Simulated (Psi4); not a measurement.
**r2SCAN/def2-SVP run of Si2H2OF2 (SMILES F[Si]1(F)O[SiH2]1)**

What is the vertical singlet–triplet gap of Si2H2OF2 at r2SCAN/def2-SVP? 

The results are computed with Psi4 1.11.

### 1 Starting point

Si2H2OF2: 7 atoms, total charge 0, spin state singlet. As SMILES, `F[Si]1(F)O[SiH2]1`. Geometry: relaxed at PBE0-D4/def2-TZVP.

Bond lengths: F1–Si2 1.578 Å, Si2–F3 1.578 Å, Si2–O4 1.648 Å, Si2–Si5 2.174 Å, O4–Si5 1.718 Å, Si5–H6 1.482 Å, Si5–H7 1.482 Å. Some angles: F1–Si2–F3 105.1°, F1–Si2–O4 114.7°, F1–Si2–Si5 127.3°, F3–Si2–O4 114.7°, F3–Si2–Si5 127.3°, O4–Si2–Si5 51.2°, Si2–O4–Si5 80.4°, Si2–Si5–O4 48.4°, Si2–Si5–H6 124.7°, Si2–Si5–H7 124.7°.

### 2 Energy and gradient at r2SCAN/def2-SVP

Contents of f2h2osi2.xyz:

```xyz
7
F2H2OSi2
F      0.424200    -1.612100     1.693800
Si     0.037900    -1.026000     0.280100
F     -0.194200    -2.288000    -0.639100
O      1.103500     0.077900    -0.322100
Si    -0.304800     1.058600    -0.232800
H     -0.202300     2.188800     0.720000
H     -0.802800     1.532800    -1.545500
```

Contents of f2h2osi2_ase.py:

```python
import numpy as np
from ase.calculators.psi4 import Psi4
from ase.io import read

a = read('f2h2osi2.xyz')
calc = Psi4(atoms=a, method='r2scan', basis='def2-SVP', memory='2200MB', num_threads=1, charge=0, multiplicity=1, label='calc')
calc.psi4.set_options({'puream': True, 'e_convergence': 1e-09, 'd_convergence': 1e-08, 'scf_type': 'pk', 'dft_radial_points': 99, 'dft_spherical_points': 590})
a.calc = calc

forces = a.get_forces()
print(f'energy: {a.get_potential_energy():.6f} eV')
print('forces / eV A^-1')
print(np.round(forces, 5))
```

Launch:

```console
python f2h2osi2_ase.py
```

calc.dat:

```text
[...]
  Running in c1 symmetry.
[...]
  Nuclear repulsion =  309.676526440965517
[...]
  Multiplicity = 1
[...]
  Nalpha       = 28
  Nbeta        = 28
[...]
    Number of basis functions: 88
[...]
   @RKS iter   1:  -854.42402791890970   -5.81281e-02   9.01286e-03 ADIIS/DIIS
[...]
   @RKS iter  13:  -854.66316507846420   -1.13687e-13   1.17775e-09 DIIS
[...]
    Orbital Energies [Eh]
    ---------------------
    Doubly Occupied:
       1A    -65.923141     2A    -65.867297     3A    -24.509245
       4A    -24.509224     5A    -18.978787     6A     -5.304991
       7A     -5.257393     8A     -3.651269     9A     -3.650508
      10A     -3.648494    11A     -3.604575    12A     -3.601253
      13A     -3.600107    14A     -1.162846    15A     -1.141620
      16A     -0.967881    17A     -0.530020    18A     -0.517438
      19A     -0.469847    20A     -0.448760    21A     -0.435272
      22A     -0.406333    23A     -0.405962    24A     -0.397073
      25A     -0.380883    26A     -0.371170    27A     -0.307818
      28A     -0.245594
[...]
  @RKS Final Energy:  -854.66316507846420
   => Energetics <=
    Nuclear Repulsion Energy =            309.6765264409655174
    One-Electron Energy =               -1801.9372871854802725
    Two-Electron Energy =                 709.7038948749907377
    DFT Exchange-Correlation Energy =     -72.1062992089402002
    Empirical Dispersion Energy =           0.0000000000000000
    VV10 Nonlocal Energy =                  0.0000000000000000
    Total Energy =                       -854.6631650784642034
[...]
 Multipole Moments:
 ------------------------------------------------------------------------------------
     Multipole            Electronic (a.u.)      Nuclear  (a.u.)        Total (a.u.)
 ------------------------------------------------------------------------------------
 L = 1.  Multiply by 2.5417464519 to convert [e a0] to [Debye]
 Dipole X            :          0.6107309           -1.1641693           -0.5534384
 Dipole Y            :         -6.5475475            7.1914608            0.6439133
 Dipole Z            :          1.7346435           -1.7743852           -0.0397417
 Magnitude           :                                                    0.8499987
[...]
  -Total Gradient:
     Atom            X                  Y                   Z
    ------   -----------------  -----------------  -----------------
       1       -0.005218391460     0.008085935836    -0.020163001612
       2        0.010067178938    -0.012038239218     0.000849157479
       3        0.003595793691     0.017689262777     0.013092692293
       4       -0.020729986350    -0.001918612965     0.006051881980
       5        0.011586693782    -0.008948909762    -0.000437492569
       6       -0.000210902306    -0.001909282316    -0.001594349917
       7        0.000787240401    -0.000788813863     0.002183816079
[...]
```

Standard output:

```text
energy: -23256.569306 eV
forces / eV A^-1
[[ 0.26834 -0.4158   1.03682]
 [-0.51768  0.61903 -0.04367]
 [-0.1849  -0.90962 -0.67325]
 [ 1.06598  0.09866 -0.3112 ]
 [-0.59581  0.46017  0.0225 ]
 [ 0.01085  0.09818  0.08198]
 [-0.04048  0.04056 -0.1123 ]]
```

It took 25 s on 1 thread of Intel Xeon 6975P-C (Granite Rapids), shared host; peak memory 1.3 GiB.

### 3 The triplet: a single-point energy at U-r2SCAN/def2-SVP

f2h2osi2.xyz is that of step 2.

Contents of run.py:

```python
import numpy as np
from ase.calculators.psi4 import Psi4
from ase.io import read

mol = read('f2h2osi2.xyz')
calc = Psi4(atoms=mol, method='r2scan', basis='def2-SVP', memory='2200MB', num_threads=1, charge=0, multiplicity=3, label='f2h2osi2', reference='uks')
calc.psi4.set_options({'puream': True, 'e_convergence': 1e-09, 'd_convergence': 1e-08, 'scf_type': 'pk', 'dft_radial_points': 99, 'dft_spherical_points': 590, 'maxiter': 100})
mol.calc = calc

print(f'energy: {mol.get_potential_energy():.6f} eV')
```

Launch:

```console
python run.py
```

f2h2osi2.dat:

```text
[...]
  Running in c1 symmetry.
[...]
  Nuclear repulsion =  309.676526440965517
[...]
  Multiplicity = 3
[...]
  Nalpha       = 29
  Nbeta        = 27
[...]
    Number of basis functions: 88
[...]
   @UKS iter   1:  -854.32361558436492    4.22842e-02   8.14215e-03 ADIIS/DIIS
[...]
   @UKS iter  14:  -854.52257222841104   -2.47837e-11   7.61116e-09 DIIS
[...]
   @S^2 Observed:                2.008302971E+00
[...]
    Orbital Energies [Eh]
    ---------------------
    Alpha Occupied:
       1A    -65.933138     2A    -65.863235     3A    -24.515333
       4A    -24.515310     5A    -19.043597     6A     -5.319412
       7A     -5.255950     8A     -3.665983     9A     -3.664854
      10A     -3.664003    11A     -3.603833    12A     -3.601326
      13A     -3.598032    14A     -1.170523    15A     -1.149165
      16A     -1.025632    17A     -0.565223    18A     -0.539381
      19A     -0.481768    20A     -0.478454    21A     -0.445804
      22A     -0.431465    23A     -0.419748    24A     -0.408804
      25A     -0.408512    26A     -0.385702    27A     -0.325573
      28A     -0.310838    29A     -0.116782
    Alpha Virtual:
[...]
  @UKS Final Energy:  -854.52257222841104
   => Energetics <=
    Nuclear Repulsion Energy =            309.6765264409655174
    One-Electron Energy =               -1801.0853172761903807
    Two-Electron Energy =                 708.9933143429714164
    DFT Exchange-Correlation Energy =     -72.1070957361575751
    Empirical Dispersion Energy =           0.0000000000000000
    VV10 Nonlocal Energy =                  0.0000000000000000
    Total Energy =                       -854.5225722284110361
  UHF NO Occupations:
  HONO-2 :   27  A 1.9979964
  HONO-1 :   28  A 1.0000000
[...]
 Multipole Moments:
 ------------------------------------------------------------------------------------
     Multipole            Electronic (a.u.)      Nuclear  (a.u.)        Total (a.u.)
 ------------------------------------------------------------------------------------
 L = 1.  Multiply by 2.5417464519 to convert [e a0] to [Debye]
 Dipole X            :          0.9559283           -1.1641693           -0.2082410
 Dipole Y            :         -6.8951298            7.1914608            0.2963310
 Dipole Z            :          1.7438384           -1.7743852           -0.0305468
 Magnitude           :                                                    0.3634686
[...]
```

Standard output:

```text
energy: -23252.743579 eV
```

It took 32 s on 1 thread of Intel Xeon 6975P-C (Granite Rapids), shared host; peak memory 1.3 GiB.

### 4 What came out

Level: r2SCAN/def2-SVP.

```
                                        quantity          value
                           singlet: total energy  -854.66317 Eh
                          singlet: dipole moment         2.16 D
                            singlet: HOMO energy       -6.68 eV
                            singlet: LUMO energy       -1.88 eV
                          singlet: HOMO–LUMO gap        4.81 eV
               singlet: largest force on an atom     1.149 eV/Å
                           triplet: total energy  -854.52257 Eh
                          triplet: dipole moment         0.92 D
     triplet: HOMO energy (highest over α and β)       -3.18 eV
                                   triplet: ⟨S²⟩          2.008
vertical energy of the triplet above the singlet       3.826 eV
```

In words: At this shape the triplet lies 3.83 eV (88 kcal/mol) above the singlet. The largest force (singlet) is 1.15 eV/Å: the shape isn't a stationary point for this species at this level.
